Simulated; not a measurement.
# AlNO: the cost of one run

Program: an electronic-structure code. Level of theory: DFT PBE+D3(BJ), scalar-relativistic, plane waves, PAW. These are calculated values, not measurements.

5 further runs of the same task are left out: 5 set aside as unsound or not needed.

**1. The starting structure**

It takes space group P-6m2 (No. 187, hexagonal). Conventional cell: a = 3.121 Å, b = 3.121 Å, c = 28.000 Å, α = 90.00°, β = 90.00°, γ = 120.00°. Al (site symmetry -6m2) has 3 N at 1.80 Å in its first shell of neighbours. N (site symmetry -6m2) is surrounded by 3 Al at 1.80 Å.

Structure file:

```cif
data_structure
_symmetry_space_group_name_H-M 'P 1'
_symmetry_Int_Tables_number 1
_cell_length_a 3.1211
_cell_length_b 3.1211
_cell_length_c 28.0000
_cell_angle_alpha 90.000
_cell_angle_beta 90.000
_cell_angle_gamma 120.000
_cell_volume 236.21
loop_
_atom_site_label
_atom_site_type_symbol
_atom_site_fract_x
_atom_site_fract_y
_atom_site_fract_z
_atom_site_occupancy
Al1 Al 0.33333 0.66667 0.50000 1
N1 N 0.66667 0.33333 0.50000 1
```

This sheet was relaxed beforehand with the same method; its gap on the mesh is 2.92 eV.

**2. Plan of the scan**

Atoms count from 1 in the order of the input.

O is moved over the surface cell; relaxed at each place: the height of the adsorbate's atoms; substrate rigid; the origin of the map has the adsorbate above Al1.

First coordinate, position of O3 along the first surface vector, from above Al1: 6 values from 0.000 to 0.833, periodic. Second coordinate, position of O3 along the second surface vector, from above Al1: 6 values from 0.000 to 0.833, periodic.

Relaxed at each point: the height of the adsorbate's atoms; substrate rigid. Points are written as (first, second).

The two vectors of the plane (Å): (3.121, 0.000, 0.000); (-1.560, 2.703, 0.000).

**3. Point (0/6, 0/6) of the map's two axes**

input.yaml reads:

```yaml
crystal:
  lattice:
    - [3.1210849957, 0.0, 0.0]
    - [-1.5605424979, 2.7029388937, 0.0]
    - [0.0, 0.0, 15.5]
  atoms:
    - { symbol: Al, position: [0.3333333333, 0.6666666667, 0.2580645161] }
    - { symbol: "N", position: [0.6666666667, 0.3333333333, 0.2580645161] }
    - { symbol: O, position: [0.3333333333, 0.6666666667, 0.3793548387], spin: 2.0 }
basis:
  ecutwfc: 420
kpoints:
  mp_grid: { grid: [9, 9, 1] }
hamiltonian:
  xc: pbe
  pseudopotentials: { kind: paw, paw: { folder: soft_1 } }
  dispersion: d3bj
scf:
  occupations: { method: gaussian, width: 0.05 }
output:
  forces: true
  eigenvalues: true
  populations: true
magnetization:
  spin_polarized: true
relax:
  adjacent_minimum: "off"
  f_tol: 0.025
  max_steps: 16
  constraints: [{ sites: [0, 1] }, { sites: [2], fix: xy }]
efield:
  axis: 3
  dipole_correction: true
  ramp_width: 0.04
```

Run with:

```console
> dft run input.yaml --threads 1 --pin off --max-ram 3072MiB --backend cpu --events-out ev --progress --plain --runs-dir out
```

What time and memory should one allow on 1 thread of Intel Xeon 6975P-C (Granite Rapids), shared host?

About 10 s, with a peak of 0.42 GiB.
